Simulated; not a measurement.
C₃H₈Ge, SMILES C1[CH2][GeH2][CH2]1: vertical spin-state energies, run with an electronic-structure code through its Python package.

`spin.py`
```python
"""Gap between spin states of C3H8Ge at one geometry."""

import dft as az

SETTINGS = {
    "basis_set": "def2-TZVP",
    "xc": "CAM-B3LYP",
}

GEOMETRY = """
C    -0.86140    0.38920   -0.55080
C     0.22510    1.10340    0.20180
Ge    1.07440   -0.54870    0.67360
C    -0.39020   -1.00040   -0.34970
H    -0.89810    0.70280   -1.65700
H    -1.89640    0.65070   -0.09250
H     0.89590    1.73120   -0.45350
H    -0.09390    1.67060    1.09240
H     2.43360   -0.76560   -0.04420
H     0.96580   -0.89180    2.21550
H    -0.20280   -1.51420   -1.27700
H    -1.17510   -1.58210    0.27530
"""


def main() -> None:
    c3h8ge = az.Crystal.molecule()
    for line in GEOMETRY.strip().splitlines():
        symbol, *xyz = line.split()
        c3h8ge = c3h8ge.atom(symbol, [float(v) for v in xyz])

    job = (
        c3h8ge.calculation()
        .basis(gaussian=SETTINGS["basis_set"])
        .functional(SETTINGS["xc"])
    )
    found = {}
    for unpaired in [0, 2]:
        rep = job.spin("collinear", total=unpaired).run().report
        s = unpaired / 2
        found[unpaired] = rep["free_energy_ev"]
        print(f"2S+1 = {unpaired + 1}: E = {found[unpaired]:.5f} eV, <S^2> = {abs(rep['mean_field']['state']['spin_squared']):.3f} (pure state {s * (s + 1):.2f})")
    lowest = min(found, key=found.get)
    for unpaired, e in found.items():
        print(f"multiplicity {unpaired + 1}: {23.060548 * (e - found[lowest]):.1f} kcal/mol above the lowest")


if __name__ == "__main__":
    main()
```

Which spin state is lowest at this geometry, and how far above lie the others?

In order: multiplicity 1 (+0.00 eV) and multiplicity 3 (+6.09 eV), all at the one geometry.

The output:

```console
$ python spin.py
2S+1 = 1: E = -59760.61415 eV, <S^2> = 0.000 (pure state 0.00)
2S+1 = 3: E = -59754.51928 eV, <S^2> = 2.008 (pure state 2.00)
multiplicity 1: 0.0 kcal/mol above the lowest
multiplicity 3: 140.6 kcal/mol above the lowest
```

Reading the output:
- Total energies depend on the basis set; only differences at equal settings carry meaning.
- The geometry is a force-field or estimated start, not a minimum of this method, and the basis set is short of its limit. All parts are taken at fixed geometry, without zero-point energy.
- Finished in 58 s on 1 thread of Arm Neoverse V2, on a shared host, peak memory 0.77 GiB.

(Lines on the test bed's own set-up are left out of the output.)
